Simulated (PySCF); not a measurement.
**Zr(CH2Ph)Cl3: geometry, NMR shifts and electronic excitations**

Aim: predict the NMR shifts and electronic excitations of Zr(CH2Ph)Cl3 (`[Cl][Zr]([Cl])([Cl])[CH2]c1ccccc1`).

Programs: PySCF 2.14.0, with density-fitted response routines of our own. Each step states its level of theory. These are calculated values for one molecule in the gas phase, unless marked as measured. Atoms count from 0, in the outputs and in this text.

## (1) Starting geometry

18 atoms, charge 0, multiplicity 1; geometry from: GFN1-xTB. The atoms were then displaced at random by about 0.03 Å, so the start is not that level's minimum.

Bonds of the start (Å): Zr0–C1 2.21, Zr0–Cl15 2.23, Zr0–Cl16 2.42, Zr0–Cl17 2.29, C1–C2 1.47, C1–H8 1.13, C1–H9 1.12, C2–C3 1.26, C2–C7 1.46, C3–C4 1.46, C3–H10 1.15, C4–C5 1.36, C4–H11 1.07, C5–C6 1.43, C5–H12 1.10, C6–C7 1.42, C6–H13 1.03, C7–H14 1.03.

## (2) Relaxing the molecule at PBE0-D3(BJ)/def2-SVP

The job: settings as JSON, then the geometry in Å.

```
{"job": {"xc": "PBE0", "basis": "def2-SVP", "d3": "d3bj", "grid": 1, "maxiter": 40, "shake": 0.03, "kind": "geom"}, "charge": 0, "multiplicity": 1}
Zr     0.662950     0.987100    -1.845030
C      0.899050     1.756910     0.210250
C      0.190390     0.498110     0.508140
C     -1.054790     0.442830     0.673860
C     -1.789310    -0.800290     0.868810
C     -1.052500    -1.942230     0.946210
C      0.366770    -1.920720     0.785670
C      1.030330    -0.690550     0.551610
H      0.355460     2.675660     0.593630
H      1.958660     1.804580     0.557170
H     -1.762370     1.348220     0.700810
H     -2.839500    -0.809330     1.048570
H     -1.623320    -2.873000     1.093710
H      0.866540    -2.822430     0.843440
H      2.057700    -0.709160     0.476640
Cl     2.750930     1.002950    -2.629530
Cl    -0.516660     2.889620    -2.756620
Cl    -0.556640    -0.821360    -2.549580
```

Started as:

```
$ OMP_NUM_THREADS=1 python probes_run.py task.json out
```

This one command runs all jobs of the session in turn.

What it wrote:

```text
step   0  E = -1697.42715949  max force = 0.231280
step   1  E = -1697.47306328  max force = 0.052921
step   2  E = -1697.46250840  max force = 0.052435
step   3  E = -1697.47877513  max force = 0.014846
step   4  E = -1697.48013642  max force = 0.008141
step   5  E = -1697.48086120  max force = 0.007585
step   6  E = -1697.48118898  max force = 0.001712
step   7  E = -1697.48122891  max force = 0.001190
step   8  E = -1697.48123644  max force = 0.000795
step   9  E = -1697.48123526  max force = 0.000535
step  10  E = -1697.48124700  max force = 0.000477
step  11  E = -1697.48125540  max force = 0.000452
step  12  E = -1697.48125925  max force = 0.000419
optimisation converged
```

Run time: 15 min. Hardware: 1 thread of Arm Neoverse N1, shared host; peak memory 1.2 GiB.

Relaxation path: (the energy doesn't fall at every step)

```tsv
step	energy from step 0 (eV)	largest force component (eV/Å)
0	0.0000	11.8929
1	-1.2491	2.7213
2	-0.9619	2.6963
3	-1.4045	0.7634
4	-1.4416	0.4186
5	-1.4613	0.3900
6	-1.4702	0.0880
7	-1.4713	0.0612
8	-1.4715	0.0409
9	-1.4715	0.0275
10	-1.4718	0.0245
11	-1.4720	0.0232
12	-1.4721	0.0215
```

Close pairs (by a distance rule), those that changed most:

```tsv
bond	before (Å)	after (Å)	change (Å)
C2–C3	1.257	1.418	+0.161
Zr0–Cl15	2.231	2.338	+0.107
Zr0–Cl16	2.417	2.332	-0.085
Zr0–Cl17	2.292	2.376	+0.084
C3–C4	1.457	1.389	-0.068
C7–H14	1.030	1.095	+0.065
C6–H13	1.033	1.092	+0.060
C3–H10	1.149	1.094	-0.056
```

The end geometry stands in the next job.

```tsv
at the end point	value
point group (found at 0.08 Å tolerance)	C1
rotational constants (GHz, main isotopes)	0.835, 0.443, 0.412
dipole moment (D)	4.01
```


## (3) NMR shieldings: PBE0/def2-TZVP+pcSseg-1

The job: settings as JSON, then the geometry in Å.

```
{"job": {"kind": "nmr", "xc": "PBE0", "basis": {"default": "pcSseg-1", "Zr": "def2-TZVP"}}, "charge": 0, "multiplicity": 1}
Zr     0.662670     0.961927    -1.786813
C      0.909404     1.801232     0.277688
C      0.244922     0.556439     0.648632
C     -1.169027     0.477225     0.718940
C     -1.813663    -0.747672     0.831355
C     -1.081018    -1.936590     0.849925
C      0.308027    -1.888359     0.770139
C      0.966074    -0.664867     0.656907
H      0.347749     2.723260     0.472169
H      1.969062     1.882993     0.555314
H     -1.752092     1.402415     0.694930
H     -2.904151    -0.778046     0.886370
H     -1.595043    -2.897144     0.918047
H      0.889751    -2.812585     0.775002
H      2.059587    -0.640241     0.601951
Cl     2.866687     0.806796    -2.550176
Cl    -0.411056     2.750157    -2.829571
Cl    -0.554193    -0.980032    -2.413050
```

Method: GIAO PBE0/pcSseg-1 Zr:def2-TZVP NMR shielding, scalar relativity only through core potentials, gas phase.

What it wrote:

```text
coarse grid: 80720 points
cycle   1  E = -1695.3185888058  dE = -1.367e+00  |g| = 3.177e+00  |ddm| = 5.985e+00
cycle   2  E = -1663.1387369999  dE =  3.218e+01  |g| = 8.902e+00  |ddm| = 2.897e+01
cycle   3  E = -1697.0440194414  dE = -3.391e+01  |g| = 1.734e+00  |ddm| = 2.873e+01
cycle   4  E = -1697.6208075793  dE = -5.768e-01  |g| = 1.168e+00  |ddm| = 3.127e+00
cycle   5  E = -1697.9819864337  dE = -3.612e-01  |g| = 1.900e-01  |ddm| = 1.312e+00
cycle   6  E = -1697.9888597825  dE = -6.873e-03  |g| = 1.065e-01  |ddm| = 2.814e-01
cycle   7  E = -1697.9914176918  dE = -2.558e-03  |g| = 3.839e-02  |ddm| = 1.429e-01
cycle   8  E = -1697.9918203463  dE = -4.027e-04  |g| = 1.067e-02  |ddm| = 5.390e-02
cycle   9  E = -1697.9918479410  dE = -2.759e-05  |g| = 3.516e-03  |ddm| = 1.552e-02
cycle  10  E = -1697.9918508238  dE = -2.883e-06  |g| = 1.270e-03  |ddm| = 4.533e-03
final grid: 165704 points
cycle  11  E = -1697.9918708527  dE =  4.404e-07  |g| = 2.069e-03  |ddm| = 6.117e-03
cycle  12  E = -1697.9918681727  dE =  2.680e-06  |g| = 3.706e-03  |ddm| = 5.369e-03
cycle  13  E = -1697.9918719502  dE = -3.777e-06  |g| = 5.664e-04  |ddm| = 3.741e-03
cycle  14  E = -1697.9918720394  dE = -8.921e-08  |g| = 4.657e-05  |ddm| = 5.833e-04
cycle  15  E = -1697.9918720399  dE = -5.425e-10  |g| = 1.501e-05  |ddm| = 6.781e-05
converged SCF energy = -1697.9918720399

GIAO shielding tensors (ppm)
atom      isotropic    diamagn.    paramagn.     s11        s22        s33       span
  0 Zr         nan         nan         nan        nan        nan        nan        nan
  1 C      115.674     253.279    -137.605     83.453    121.674    141.896     58.444
  2 C       47.029     253.805    -206.776    -41.168     15.953    166.303    207.471
  3 C       46.748     253.390    -206.642    -60.052     40.803    159.493    219.544
  4 C       40.240     253.528    -213.288    -74.703     21.267    174.155    248.858
  5 C       47.938     254.558    -206.621    -62.396     29.104    177.105    239.501
  6 C       39.295     253.287    -213.991    -76.256     19.651    174.490    250.746
  7 C       52.809     254.715    -201.906    -51.924     49.606    160.745    212.669
  8 H       27.964      30.798      -2.834     25.185     26.688     32.020      6.835
  9 H       28.020      30.436      -2.416     25.159     26.510     32.390      7.232
 10 H       24.372      32.458      -8.086     21.137     24.316     27.664      6.527
 11 H       23.659      29.703      -6.044     20.862     24.112     26.002      5.140
 12 H       23.421      29.302      -5.881     21.296     23.960     25.007      3.711
 13 H       23.670      29.878      -6.207     20.915     23.995     26.102      5.187
 14 H       24.664      32.642      -7.978     21.598     24.933     27.460      5.863
 15 Cl     380.267    1149.706    -769.439     -7.470    133.050   1015.221   1022.691
 16 Cl     381.636    1149.514    -767.878     17.047    120.391   1007.469    990.421
 17 Cl     485.979    1150.195    -664.215     85.638    566.992    805.308    719.670
```

Wall time 3.3 min (1 thread of Arm Neoverse N1, shared host); peak memory 1.5 GiB.

The references, computed at this level on geometries of the same kind, shield at (ppm): 1H TMS 31.27, 13C TMS 184.4, 35Cl HCl 943. Their shielding less the atom's gives the shift. The references are single molecules in the gas phase. Each atom is listed at this fixed geometry, with no averaging over motion; a spectrum would average atoms that exchange fast.

```tsv
atoms	σ (ppm)	δ (ppm)
C6	39.3	145.1
C4	40.2	144.2
C3	46.7	137.7
C2	47.0	137.4
C5	47.9	136.5
C7	52.8	131.6
C1	115.7	68.7
H12	23.42	7.85
H11	23.66	7.61
H13	23.67	7.60
H10	24.37	6.89
H14	24.66	6.60
H8	27.96	3.30
H9	28.02	3.25
Cl15	380	563
Cl16	382	562
Cl17	486	457
```

Atoms past Kr carry core potentials, so their printed shieldings have no meaning and are left out of the table.

The run also stored atomic charges by several schemes (e):

```tsv
atoms	Mulliken	ESP fit
Zr0	0.94	0.71
C1	-0.27	-0.62
C2	-0.35	0.16
C3	-0.08	-0.15
C4	-0.02	-0.17
C5	-0.08	-0.06
C6	-0.01	-0.19
C7	-0.12	-0.14
Cl15	-0.31	-0.22
Cl16	-0.31	-0.22
Cl17	-0.32	-0.28
```

Mayer bond orders: Zr0–C1 0.83, Zr0–Cl15 1.12, Zr0–Cl16 1.13, Zr0–Cl17 1.09, C1–C2 1.09, C2–C3 1.27, C2–C7 1.25, C3–C4 1.47, C4–C5 1.40, C5–C6 1.43, C6–C7 1.44.

With diffuse functions Mulliken charges and Mayer bond orders lose their meaning; the other schemes are steadier.

Ring of atoms C2, C3, C4, C5, C6, C7: NICS(0) -6.0, NICS(1) -9.3, NICS(1)zz -25.6 ppm (means of both faces; NICS(1) differs between them: -10.6 and -8.0).

The two faces differ (NICS(1)zz -29.2 and -22.0 ppm).

The fields below are evaluated on a grid from the run's orbitals.

Frontier orbitals at PBE0/def2-TZVP+pcSseg-1, with the share of their density that lies nearest to each atom:

```tsv
orbital	energy (eV)	lies on
HOMO	-7.03	C1 27 %; Zr0 15 %; C5 11 %
LUMO	-2.33	Zr0 49 %; Cl15 8 %; C4, C7 about 7 % each
```

ELF in a plane through or near 5 of the atoms.

Ten even steps from ' ' (0.00) to '@' (1.00):
```
                                                        
                                                        
                                                        
                        --%%%%::                        
                        %%@@@@##                        
                ..::    ##@@@@##::..::::..              
              ..**%%==  ::%%%%**++====--..              
              --%%@@##....==----%%##**++::              
              --##%%**++==##%%****++**++--..            
            ..--**==--%%++##++--    ==**++--..          
              --**##++**++--%%==  ..==**++--..          
              ..==**--..::##--==##**##**--..            
                  ..    --**++--@@**++==::              
                      --@@@@@@++==++##**::              
          ......      ==@@@@@@::  ++%%%%==              
            ....      ..%%@@**    --####--              
                        ..==        ::::                
                                                        
                                                        
                                                        
```
The map spans 11.9 Å across and 9.8 Å up, centred on the molecule. Atoms in the plane (x, y in Å): C1 (-1.7, 0.3), C2 (-0.3, 0.2), C7 (0.3, -1.1), H10 (0.0, 2.3), H14 (-0.2, -2.0).

log10 of the density (e/Å³) in the same plane.

Values, 10 rows by 14 columns:
```
-4.0 -4.0 -4.0 -4.0 -4.0 -4.0 -4.0 -4.0 -4.0 -4.0 -4.0 -4.0 -4.0 -4.0
-4.0 -4.0 -4.0 -4.0 -4.0 -3.8 -3.1 -2.8 -3.2 -3.5 -3.8 -4.0 -4.0 -4.0
-4.0 -4.0 -3.9 -3.3 -2.8 -2.6 -1.4 -0.8 -1.7 -1.9 -2.3 -3.3 -4.0 -4.0
-4.0 -4.0 -3.2 -2.2 -1.2 -1.1 -1.0  0.1 -0.4 -0.8 -1.5 -2.6 -4.0 -4.0
-4.0 -4.0 -3.0 -1.7 -0.4  0.0 -0.2  0.2 -0.3 -0.5 -1.1 -2.1 -3.2 -4.0
-4.0 -4.0 -2.9 -1.7 -0.4  0.1  0.1  0.1 -0.8 -0.6 -0.9 -1.8 -2.9 -4.0
-4.0 -3.8 -2.6 -1.9 -1.3 -1.2 -0.6  1.1  0.1 -0.3 -1.2 -2.2 -3.4 -4.0
-4.0 -3.5 -2.5 -1.9 -2.0 -2.0 -0.7 -0.4 -1.0 -0.7 -1.5 -2.9 -4.0 -4.0
-4.0 -4.0 -3.0 -2.5 -2.5 -2.9 -2.2 -2.1 -2.4 -2.0 -2.6 -3.7 -4.0 -4.0
-4.0 -3.8 -3.7 -3.8 -3.8 -4.0 -4.0 -4.0 -4.0 -3.8 -4.0 -4.0 -4.0 -4.0
```
The map spans 11.9 Å across and 9.8 Å up, centred on the molecule. Atoms in the plane (x, y in Å): C1 (-1.7, 0.3), C2 (-0.3, 0.2), C7 (0.3, -1.1), H10 (0.0, 2.3), H14 (-0.2, -2.0).

On the surface of density 0.002 e/bohr³ the electrostatic potential runs from -0.80 V near Cl17 to 1.31 V near H10.

(Part 1 of 2 ends here.)
